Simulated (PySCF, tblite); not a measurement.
**C₈H₁₄B₂: geometry, infrared bands and NMR shifts**

What infrared bands and NMR shifts should C₈H₁₄B₂ (`CC(C)(C)C1=CBC=CB1`) show?

Computed with tblite 0.8.0 and PySCF 2.14.0, with density-fitted response routines of our own, on a single molecule in the gas phase. Atoms count from 0, in the outputs and in this text.

## 1. The molecule as given

24 atoms, charge 0, multiplicity 1; geometry from: force field or distance geometry start.

Bonds of the start (Å): C0–C1 1.52, C1–C2 1.51, C1–C3 1.50, C1–C4 1.50, C4–C5 1.33, C5–B6 1.57, B6–C7 1.58, C7–C8 1.32, C8–B9 1.57, B9–C4 1.58, C0–H10 1.09, C0–H11 1.11, C0–H12 1.12, C2–H13 1.10, C2–H14 1.11, C2–H15 1.13, C3–H16 1.12, C3–H17 1.11, C3–H18 1.11, C5–H19 1.08, B6–H20 1.19, C7–H21 1.08, C8–H22 1.11, B9–H23 1.20.

## 2. Relaxing the molecule with GFN2-xTB

The job: settings as JSON, then the geometry in Å.

```
{"job": {"kind": "relax", "xc": "GFN2-xTB", "basis": "xTB"}, "charge": 0, "multiplicity": 1}
C     -1.751100     0.625200    -1.148700
C     -1.163700    -0.164600     0.003800
C     -1.681400     0.470000     1.277100
C     -1.579500    -1.602000    -0.042700
C      0.332300    -0.078600    -0.015000
C      1.109700    -1.147500    -0.146600
B      2.677400    -1.006100    -0.181600
C      3.294700     0.448000    -0.058400
C      2.489200     1.491200     0.059000
B      0.922100     1.380300     0.098300
H     -1.625300     1.696700    -0.986200
H     -1.223100     0.258400    -2.053800
H     -2.840700     0.360100    -1.219600
H     -2.722000     0.163500     1.427600
H     -1.111200     0.161100     2.175600
H     -1.659700     1.599700     1.200800
H     -1.202900    -2.160300     0.854800
H     -2.685700    -1.671700     0.000400
H     -1.199800    -2.085700    -0.962400
H      0.708200    -2.144800    -0.217400
H      3.371400    -1.920100     0.134700
H      4.369100     0.542700    -0.084700
H      2.923900     2.506200     0.149900
H      0.236200     2.298100    -0.257300
```

Command:

```console
OMP_NUM_THREADS=1 python probes_run.py task.json out
```

This one command runs all jobs of the session in turn.

Log:

```text
step      E/eV     max force
  0    -724.92428    2.046
  1    -725.17417    1.278
  2    -725.28418    0.783
  3    -725.35319    0.449
  4    -725.39839    0.277
  5    -725.41088    0.238
  6    -725.42575    0.266
  7    -725.43891    0.274
  8    -725.44859    0.230
  9    -725.45414    0.149
 10    -725.45878    0.131
 11    -725.46382    0.164
 12    -725.46862    0.157
 13    -725.47205    0.124
 14    -725.47452    0.103
 15    -725.47679    0.107
 16    -725.47878    0.104
 17    -725.48028    0.075
 18    -725.48146    0.069
 19    -725.48275    0.126
 20    -725.48443    0.139
 21    -725.48618    0.111
 22    -725.48756    0.085
 23    -725.48866    0.072
 24    -725.48973    0.098
 25    -725.49080    0.090
 26    -725.49193    0.081
 27    -725.49323    0.079
 28    -725.49481    0.097
 29    -725.49658    0.100
 30    -725.49819    0.076
 31    -725.49956    0.091
 32    -725.50113    0.119
 33    -725.50306    0.158
 34    -725.50496    0.126
 35    -725.50640    0.062
 36    -725.50735    0.058
 37    -725.50805    0.073
 38    -725.50861    0.064
 39    -725.50900    0.045
 40    -725.50928    0.038
 41    -725.50953    0.047
 42    -725.50980    0.042
 43    -725.51012    0.030
 44    -725.51031    0.029
 45    -725.51057    0.028
 46    -725.51074    0.024
 47    -725.51085    0.020
 48    -725.51096    0.025
 49    -725.51112    0.032
 50    -725.51131    0.035
 51    -725.51148    0.029
 52    -725.51161    0.028
 53    -725.51173    0.028
 54    -725.51193    0.033
 55    -725.51220    0.045
 56    -725.51249    0.042
 57    -725.51275    0.030
 58    -725.51300    0.033
 59    -725.51330    0.038
 60    -725.51364    0.041
 61    -725.51395    0.040
 62    -725.51422    0.037
 63    -725.51450    0.040
 64    -725.51490    0.051
 65    -725.51541    0.062
 66    -725.51591    0.048
 67    -725.51637    0.045
 68    -725.51685    0.051
 69    -725.51744    0.050
 70    -725.51814    0.059
 71    -725.51887    0.051
 72    -725.51958    0.069
 73    -725.52030    0.070
 74    -725.52102    0.053
 75    -725.52166    0.047
 76    -725.52217    0.048
 77    -725.52259    0.050
 78    -725.52291    0.058
 79    -725.52333    0.044
 80    -725.52378    0.036
 81    -725.52413    0.046
 82    -725.52458    0.046
 83    -725.52505    0.046
 84    -725.52552    0.045
 85    -725.52592    0.050
 86    -725.52633    0.051
 87    -725.52686    0.054
 88    -725.52751    0.069
 89    -725.52806    0.053
 90    -725.52837    0.043
 91    -725.52853    0.030
 92    -725.52866    0.031
 93    -725.52883    0.028
 94    -725.52895    0.028
 95    -725.52906    0.025
 96    -725.52916    0.020
 97    -725.52926    0.018
 98    -725.52934    0.018
 99    -725.52941    0.019
100    -725.52949    0.021
101    -725.52961    0.022
102    -725.52978    0.027
103    -725.52997    0.033
104    -725.53016    0.035
105    -725.53033    0.026
106    -725.53050    0.023
107    -725.53068    0.025
108    -725.53086    0.027
109    -725.53102    0.025
110    -725.53117    0.030
111    -725.53131    0.022
112    -725.53144    0.020
113    -725.53154    0.018
114    -725.53163    0.021
115    -725.53173    0.022
116    -725.53182    0.022
117    -725.53191    0.018
118    -725.53198    0.015
119    -725.53202    0.012
120    -725.53205    0.010
121    -725.53206    0.008
```

Hardware: 1 thread of Arm Neoverse N1, shared host.

Along the way: (not every step is listed)

```tsv
step	energy from step 0 (eV)	largest force (eV/Å)
0	0.0000	2.0457
1	-0.2499	1.2780
2	-0.3599	0.7827
3	-0.4289	0.4485
4	-0.4741	0.2771
5	-0.4866	0.2382
6	-0.5015	0.2661
7	-0.5146	0.2738
8	-0.5243	0.2295
18	-0.5572	0.0692
28	-0.5705	0.0971
38	-0.5843	0.0645
48	-0.5867	0.0252
58	-0.5887	0.0331
68	-0.5926	0.0511
78	-0.5986	0.0576
88	-0.6032	0.0695
98	-0.6051	0.0177
108	-0.6066	0.0271
116	-0.6075	0.0222
117	-0.6076	0.0176
118	-0.6077	0.0149
119	-0.6077	0.0121
120	-0.6078	0.0104
121	-0.6078	0.0081
```

Distances of close pairs at the start and the end, largest changes first:

```tsv
bond	before (Å)	after (Å)	change (Å)
C2–H15	1.132	1.087	-0.045
C0–H12	1.124	1.088	-0.035
C1–C3	1.497	1.532	+0.035
C3–H16	1.122	1.088	-0.034
B6–C7	1.585	1.555	-0.029
C5–B6	1.574	1.546	-0.029
B9–H23	1.200	1.174	-0.026
C8–B9	1.572	1.547	-0.025
```

The final coordinates are the input of the step that follows.

## 3. Vibrational analysis with GFN2-xTB

The job: settings as JSON, then the geometry in Å.

```
{"job": {"kind": "ir", "xc": "GFN2-xTB", "basis": "xTB"}, "charge": 0, "multiplicity": 1}
C     -1.836918     0.395788    -1.245750
C     -1.178683    -0.183439     0.015179
C     -1.647413     0.606062     1.244690
C     -1.622683    -1.640931     0.172569
C      0.327424    -0.025550    -0.098657
C      1.162741    -1.038797    -0.422269
B      2.700401    -0.890086    -0.366964
C      3.286290     0.452500     0.155187
C      2.469124     1.481470     0.448222
B      0.993459     1.382639    -0.004749
H     -1.612842     1.453355    -1.350813
H     -1.476957    -0.121733    -2.132575
H     -2.917282     0.276173    -1.189780
H     -2.731867     0.570783     1.331878
H     -1.214415     0.184540     2.149813
H     -1.339676     1.646602     1.172426
H     -1.094957    -2.117485     0.996012
H     -2.690115    -1.678676     0.381321
H     -1.440662    -2.208816    -0.736637
H      0.739914    -2.011629    -0.650244
H      3.399310    -1.805553    -0.593701
H      4.352178     0.560336     0.338975
H      2.886300     2.399716     0.853094
H      0.475593     2.332495    -0.459673
```

Log:

```text
mode    cm-1     km/mol
  1      45.7      0.12
  2      71.4      0.27
  3     110.0      0.25
  4     176.9      0.14
  5     191.8      2.88
  6     229.9      0.21
  7     246.1      0.40
  8     259.9      6.39
  9     277.4      1.51
 10     301.3      0.07
 11     322.5      0.20
 12     367.1      2.04
 13     427.7      1.53
 14     442.9      0.42
 15     451.0      0.91
 16     518.3      4.48
 17     593.3     10.04
 18     661.1      4.98
 19     712.1     34.91
 20     765.3    140.23
 21     818.4     20.94
 22     860.1      6.40
 23     877.4     55.04
 24     888.5     29.04
 25     915.7     14.01
 26     954.0      1.66
 27     960.8      2.59
 28     962.5      0.86
 29     963.6      1.20
 30     982.5      0.58
 31    1010.0     32.56
 32    1030.7      0.16
 33    1043.8      3.87
 34    1129.4     45.03
 35    1170.2     15.22
 36    1219.5     46.47
 37    1224.8     34.84
 38    1241.8     53.92
 39    1264.2     33.31
 40    1312.5     12.35
 41    1344.9     14.33
 42    1399.9      4.16
 43    1403.2      5.24
 44    1424.1      0.28
 45    1489.1      0.13
 46    1493.8      0.24
 47    1496.8      0.34
 48    1502.3      2.70
 49    1510.3      1.74
 50    1518.0      2.87
 51    1557.1    103.22
 52    1592.7     24.79
 53    2599.6    144.03
 54    2612.2    189.90
 55    2987.1     53.40
 56    3006.2    153.06
 57    3017.8      2.50
 58    3019.0      1.66
 59    3022.9     50.77
 60    3025.0     15.93
 61    3027.0    105.99
 62    3030.0      7.80
 63    3033.3     71.24
 64    3037.6      4.68
 65    3039.2     72.95
 66    3053.8     37.73
```

Hardware: 1 thread of Arm Neoverse N1, shared host.

The strongest bands and the atoms that carry them (share of the mass-weighted mode):

```tsv
cm⁻¹	km/mol	atoms
765	140.2	H23 14 %, B9 14 %, H22 14 %, H21 12 %
1557	103.2	C4 31 %, C5 28 %, C7 19 %, C8 19 %
2600	144.0	H23 91 %
2612	189.9	H20 91 %
3006	153.1	H21 49 %, H22 43 %
3027	106.0	H17 32 %, H13 18 %, H16 14 %, H12 14 %
3033	71.2	H16 54 %, H11 15 %
3039	73.0	H18 55 %, H17 14 %
```

## 4. NMR shieldings: PBE0/pcSseg-1

The job, as its differences from that of step 3:

```diff
@@ -1,2 +1,2 @@
-{"job": {"kind": "ir", "xc": "GFN2-xTB", "basis": "xTB"}, "charge": 0, "multiplicity": 1}
+{"job": {"kind": "nmr", "xc": "PBE0", "basis": "pcSseg-1"}, "charge": 0, "multiplicity": 1}
 C     -1.836918     0.395788    -1.245750
```

Level: GIAO PBE0/pcSseg-1 NMR shielding, non-relativistic, gas phase.

Log:

```text
coarse grid: 19544 points
cycle   1  E = -362.2978793155  dE =  1.107e+00  |g| = 4.972e-01  |ddm| = 4.288e+00
cycle   2  E = -362.2945187776  dE =  3.361e-03  |g| = 5.257e-01  |ddm| = 1.001e+00
cycle   3  E = -362.3680037359  dE = -7.348e-02  |g| = 5.186e-02  |ddm| = 5.445e-01
cycle   4  E = -362.3680901425  dE = -8.641e-05  |g| = 4.882e-02  |ddm| = 9.155e-02
cycle   5  E = -362.3687310840  dE = -6.409e-04  |g| = 1.028e-02  |ddm| = 5.053e-02
cycle   6  E = -362.3687593303  dE = -2.825e-05  |g| = 2.867e-03  |ddm| = 1.312e-02
cycle   7  E = -362.3687612042  dE = -1.874e-06  |g| = 7.257e-04  |ddm| = 3.117e-03
final grid: 187288 points
cycle   8  E = -362.4275362191  dE = -9.117e-05  |g| = 1.037e-02  |ddm| = 6.102e-02
cycle   9  E = -362.4275301956  dE =  6.024e-06  |g| = 1.150e-02  |ddm| = 2.188e-02
cycle  10  E = -362.4275650200  dE = -3.482e-05  |g| = 1.297e-03  |ddm| = 1.199e-02
cycle  11  E = -362.4275653662  dE = -3.462e-07  |g| = 6.701e-04  |ddm| = 1.935e-03
cycle  12  E = -362.4275654856  dE = -1.194e-07  |g| = 1.427e-04  |ddm| = 6.717e-04
cycle  13  E = -362.4275654908  dE = -5.185e-09  |g| = 3.922e-05  |ddm| = 1.759e-04
cycle  14  E = -362.4275654912  dE = -3.569e-10  |g| = 8.457e-06  |ddm| = 4.316e-05
converged SCF energy = -362.4275654912

GIAO shielding tensors (ppm)
atom      isotropic    diamagn.    paramagn.     s11        s22        s33       span
  0 C      153.506     247.967     -94.461    133.766    142.263    184.490     50.724
  1 C      145.551     243.088     -97.537    133.819    149.961    152.874     19.054
  2 C      157.690     250.007     -92.318    141.211    147.353    184.506     43.295
  3 C      157.858     248.466     -90.609    142.944    149.115    181.514     38.570
  4 C      -22.962     261.377    -284.338   -146.757    -77.566    155.438    302.195
  5 C       41.228     254.250    -213.022    -62.270     18.682    167.272    229.542
  6 B       42.449     192.746    -150.297     -5.488      7.313    125.523    131.011
  7 C       26.909     257.700    -230.792    -86.994     -1.889    169.610    256.604
  8 C        8.575     258.681    -250.106   -134.134     -8.397    168.257    302.391
  9 B       28.591     194.247    -165.657    -41.063      1.630    125.204    166.267
 10 H       30.056      31.619      -1.563     26.060     28.029     36.080     10.020
 11 H       30.814      31.603      -0.789     26.921     28.731     36.789      9.868
 12 H       30.609      31.407      -0.798     27.211     28.357     36.260      9.049
 13 H       30.623      31.878      -1.255     27.193     28.531     36.145      8.952
 14 H       30.681      32.143      -1.462     27.139     28.360     36.544      9.406
 15 H       30.539      32.279      -1.740     26.330     28.977     36.310      9.981
 16 H       30.663      32.065      -1.402     27.577     27.746     36.667      9.090
 17 H       30.749      31.437      -0.687     27.259     29.200     35.789      8.530
 18 H       30.257      32.250      -1.993     26.915     27.714     36.142      9.227
 19 H       24.763      34.871     -10.108     19.346     24.259     30.683     11.337
 20 H       25.492      30.266      -4.775     21.614     27.074     27.787      6.173
 21 H       24.420      28.829      -4.409     21.120     24.912     27.227      6.107
 22 H       23.660      29.680      -6.020     17.226     25.799     27.956     10.729
 23 H       24.335      32.097      -7.762     16.213     27.349     29.443     13.230
```

Run time: 2 min. Hardware: 1 thread of Arm Neoverse N1, shared host; peak memory 1 GiB.

The references, computed at this level on geometries of the same kind, shield at (ppm): 1H TMS 31.72, 13C TMS 186.9, 11B BF3·OEt2 100.1. Their shielding less the atom's gives the shift. The references are single molecules in the gas phase. Atoms listed in one row are averaged.

```tsv
atoms	environment	σ (ppm)	δ (ppm)	δ scaled to CDCl3
C4	fully substituted alkene carbon	-23.0	209.9	202.9
C8	alkene CH	8.6	178.3	172.2
C7	alkene CH	26.9	160.0	154.3
C5	alkene CH	41.2	145.7	140.3
C1	allylic quaternary sp3 carbon	145.6	41.4	38.5
C0, C2, C3	methyl carbon	156.4	30.6	27.9
H22	hydrogen on an alkene CH	23.66	8.06	7.70
H23	hydrogen on a boron bonded to 2 C, in a 6-membered ring	24.34	7.38	–
H21	hydrogen on an alkene CH	24.42	7.30	6.99
H19	hydrogen on an alkene CH	24.76	6.95	6.66
H20	hydrogen on a boron bonded to 2 C, in a 6-membered ring	25.49	6.23	–
H10, H11, H12, H13, H14 and 4 more	hydrogen on a methyl carbon	30.55	1.16	1.20
B9	boron bonded to 2 C, H, in a 6-membered ring	28.6	71.5	–
B6	boron bonded to 2 C, H, in a 6-membered ring	42.4	57.6	–
```

The scaled column applies a straight-line fit of computed shieldings to shifts measured in CDCl3 (root-mean-square error 0.16 ppm for H, 1.9 ppm for C).

Charges from the same density, by scheme (e):

```tsv
atoms	Mulliken	IAO	Hirshfeld	ESP fit
C0, C2, C3	-0.15	-0.41	-0.12	-0.58
C1	-0.58	0.05	0.03	0.67
C4	-0.20	-0.04	-0.02	-0.15
C5	-0.29	-0.27	-0.12	-0.36
B6	0.39	0.12	0.14	0.41
C7	-0.34	-0.23	-0.10	-0.27
C8	-0.29	-0.22	-0.09	-0.26
B9	0.40	0.13	0.16	0.37
```

Mayer bond orders: C0–C1 1.01, C1–C2 1.02, C1–C3 1.05, C1–C4 0.92, C4–C5 1.81, C5–B6 1.02, B6–C7 0.98, C7–C8 1.83, C8–B9 0.99, B9–C4 0.95.

Ring of atoms C4, C5, B6, C7, C8, B9: NICS(0) 9.9, NICS(1) 3.1, NICS(1)zz 16.2 ppm (means of both faces).

## 5. What came out

| quantity | value |
| --- | --- |
| strongest single infrared mode (GFN2-xTB) | 2612 cm⁻¹, 190 km/mol |
| zero-point energy (GFN2-xTB) | 124.7 kcal/mol |
| 13C shifts against TMS (PBE0/pcSseg-1, means over atoms taken as alike) | 209.9, 178.3, 160.0, 145.7, 41.4, 30.6 ppm |
| 1H shifts against TMS (PBE0/pcSseg-1, means over atoms taken as alike) | 8.06, 7.38, 7.30, 6.95, 6.23, 1.16 ppm |
| 11B shifts against BF3·OEt2 (PBE0/pcSseg-1) | 71.5, 57.6 ppm |

**Reading.** Relaxing lowered the energy by 0.608 eV in 121 steps; the close pair that moved most is C2–H15, from 1.132 to 1.087 Å. All 66 modes are real, so the xTB geometry is a minimum. The strongest single mode, at 2612 cm⁻¹, moves mainly H20. GFN2-xTB is a fitted tight-binding method: band positions and strengths are rough. Its intensities can rank the bands wrongly.
